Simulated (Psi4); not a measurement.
# B3LYP/def2-QZVP (density fitting, core potential, sweep point 5) run of InClF2 (SMILES [F][In]([F])[Cl])

Aim: the vertical ionisation energy of InClF2 at B3LYP/def2-QZVP (density fitting, core potential, sweep point 5), from 2 runs. 

Program for the calculation: Psi4 1.11.

## (1) The molecule

InClF2: 4 atoms, total charge 0, spin state singlet. SMILES: `[F][In]([F])[Cl]`. Geometry: relaxed at PBE0-D4/def2-TZVP.

Bond lengths: F1–In2 1.923 Å, In2–F3 1.923 Å, In2–Cl4 2.277 Å. Angles: F1–In2–F3 114.8°, F1–In2–Cl4 122.6°, F3–In2–Cl4 122.6°.

## (2) A single-point energy at B3LYP/def2-QZVP (density fitting, core potential, sweep point 5)

calc.inp reads:

```
memory 1600 MB

molecule {
  0 1
  F      0.588200     0.614600     1.749600
  In     0.046700    -0.040500     0.025100
  F      0.831500    -1.720700    -0.482100
  Cl    -1.410900     1.086300    -1.312800
  symmetry c1
}

set globals {
  basis def2-QZVP
  puream true
  scf_type df
  dft_radial_points 99
  dft_spherical_points 590
}

E, wfn = energy("b3lyp", return_wfn=True)
print_variables()
```

The run is started by

```console
$ psi4 calc.inp calc.out -n 1
```

calc.out:

```text
[...]
    !!!  WARNING: ECP capability is in beta. Please check occupations closely.  !!!
[...]
  Running in c1 symmetry.
[...]
  Nuclear repulsion =  244.158990462678702
[...]
  Multiplicity = 1
[...]
  Nalpha       = 28
  Nbeta        = 28
[...]
    Number of basis functions: 266
[...]
   @DF-RKS iter   1:  -850.03979669950638   -1.11217e+00   3.61366e-03 ADIIS/DIIS
[...]
   @DF-RKS iter   9:  -850.33998377623709   -2.07883e-07   6.13439e-07 DIIS
[...]
    Orbital Energies [Eh]
    ---------------------
    Doubly Occupied:
       1A   -101.553323     2A    -24.656930     3A    -24.656925
       4A     -9.484646     5A     -7.244832     6A     -7.239298
       7A     -7.238687     8A     -4.739249     9A     -3.149664
      10A     -3.139542    11A     -3.137893    12A     -1.148121
      13A     -1.146185    14A     -0.873144    15A     -0.834542
      16A     -0.832961    17A     -0.830075    18A     -0.821901
      19A     -0.798908    20A     -0.491431    21A     -0.429288
      22A     -0.424378    23A     -0.414239    24A     -0.401356
      25A     -0.397640    26A     -0.386080    27A     -0.360269
      28A     -0.354785
[...]
  @DF-RKS Final Energy:  -850.33998377623709
   => Energetics <=
    Nuclear Repulsion Energy =            244.1589904626787018
    One-Electron Energy =               -1736.6594009412376636
    Two-Electron Energy =                 695.5565353895980252
    DFT Exchange-Correlation Energy =     -53.3961086872761541
    Empirical Dispersion Energy =           0.0000000000000000
    VV10 Nonlocal Energy =                  0.0000000000000000
    Total Energy =                       -850.3399837762370908
[...]
 Multipole Moments:
 ------------------------------------------------------------------------------------
     Multipole            Electronic (a.u.)      Nuclear  (a.u.)        Total (a.u.)
 ------------------------------------------------------------------------------------
 L = 1.  Multiply by 2.5417464519 to convert [e a0] to [Debye]
 Dipole X            :          9.4342242           -9.7511753           -0.3169511
 Dipole Y            :         -7.2945709            7.5394122            0.2448413
 Dipole Z            :          8.6600585           -8.9509166           -0.2908580
 Magnitude           :                                                    0.4949785
[...]
```

Run time: 56 s. Hardware: 1 thread of Intel Xeon Platinum 8259CL at 2.50GHz (Skylake/Cascade Lake), shared host; peak memory 1.1 GiB.

## (3) The doublet cation

input.dat reads:

```
memory 1600 mb

molecule m {
  1 2
  F      0.588200     0.614600     1.749600
  In     0.046700    -0.040500     0.025100
  F      0.831500    -1.720700    -0.482100
  Cl    -1.410900     1.086300    -1.312800
  symmetry c1
}

set basis def2-QZVP
set reference uks
set puream true
set scf_type df
set dft_radial_points 99
set dft_spherical_points 590
set maxiter 100

e = energy('b3lyp')
```

The run is started by

```console
$ psi4 input.dat output.dat -n 1
```

output.dat:

```text
[...]
    !!!  WARNING: ECP capability is in beta. Please check occupations closely.  !!!
[...]
  Running in c1 symmetry.
[...]
  Nuclear repulsion =  244.158990462678702
[...]
  Multiplicity = 2
[...]
  Nalpha       = 28
  Nbeta        = 27
[...]
    Number of basis functions: 266
[...]
   @DF-UKS iter   1:  -849.54543731758781   -6.17810e-01   3.56879e-03 ADIIS/DIIS
[...]
   @DF-UKS iter  20:  -849.88545990049795   -1.22657e-07   5.60557e-07 DIIS
[...]
   @S^2 Observed:                7.565481186E-01
[...]
    Orbital Energies [Eh]
    ---------------------
    Alpha Occupied:
       1A   -101.887801     2A    -24.882804     3A    -24.882787
       4A     -9.815114     5A     -7.583281     6A     -7.570447
       7A     -7.565417     8A     -4.978215     9A     -3.385748
      10A     -3.380228    11A     -3.376977    12A     -1.367294
      13A     -1.365588    14A     -1.172037    15A     -1.071081
      16A     -1.067500    17A     -1.065835    18A     -1.060860
      19A     -1.056735    20A     -0.733966    21A     -0.695040
      22A     -0.673613    23A     -0.653143    24A     -0.642836
      25A     -0.621465    26A     -0.613730    27A     -0.612083
      28A     -0.611146
    Alpha Virtual:
[...]
  @DF-UKS Final Energy:  -849.88545990049795
   => Energetics <=
    Nuclear Repulsion Energy =            244.1589904626787018
    One-Electron Energy =               -1722.4436300103357098
    Two-Electron Energy =                 681.5019563217631458
    DFT Exchange-Correlation Energy =     -53.1027766746041223
    Empirical Dispersion Energy =           0.0000000000000000
    VV10 Nonlocal Energy =                  0.0000000000000000
    Total Energy =                       -849.8854599004979491
[...]
 Multipole Moments:
 ------------------------------------------------------------------------------------
     Multipole            Electronic (a.u.)      Nuclear  (a.u.)        Total (a.u.)
 ------------------------------------------------------------------------------------
 L = 1.  Multiply by 2.5417464519 to convert [e a0] to [Debye]
 Dipole X            :          8.4001140           -9.7511753           -1.3510613
 Dipole Y            :         -6.4950687            7.5394122            1.0443435
 Dipole Z            :          7.7110004           -8.9509166           -1.2399162
 Magnitude           :                                                    2.1103109
[...]
```

Run time: 2 min. Hardware: 1 thread of Intel Xeon Platinum 8259CL at 2.50GHz (Skylake/Cascade Lake), shared host; peak memory 1.1 GiB.

## (4) Results

At B3LYP/def2-QZVP (density fitting, core potential, sweep point 5):

| quantity | value |
| --- | --- |
| singlet InClF2: total energy | -850.33998 Eh |
| singlet InClF2: dipole moment | 1.26 D |
| singlet InClF2: HOMO energy | -9.65 eV |
| singlet InClF2: LUMO energy | -3.60 eV |
| singlet InClF2: HOMO–LUMO gap | 6.06 eV |
| doublet cation: total energy | -849.88546 Eh |
| doublet cation: HOMO energy (highest over α and β) | -16.24 eV |
| doublet cation: LUMO energy (lowest over α and β) | -14.96 eV |
| doublet cation: ⟨S²⟩ | 0.757 |
| vertical ionisation energy (to the doublet cation) | 12.368 eV |

The vertical ionisation energy comes to 12.37 eV (285 kcal/mol). −ε(HOMO) before ionisation, 9.65 eV, is 2.71 eV below this ionisation energy.
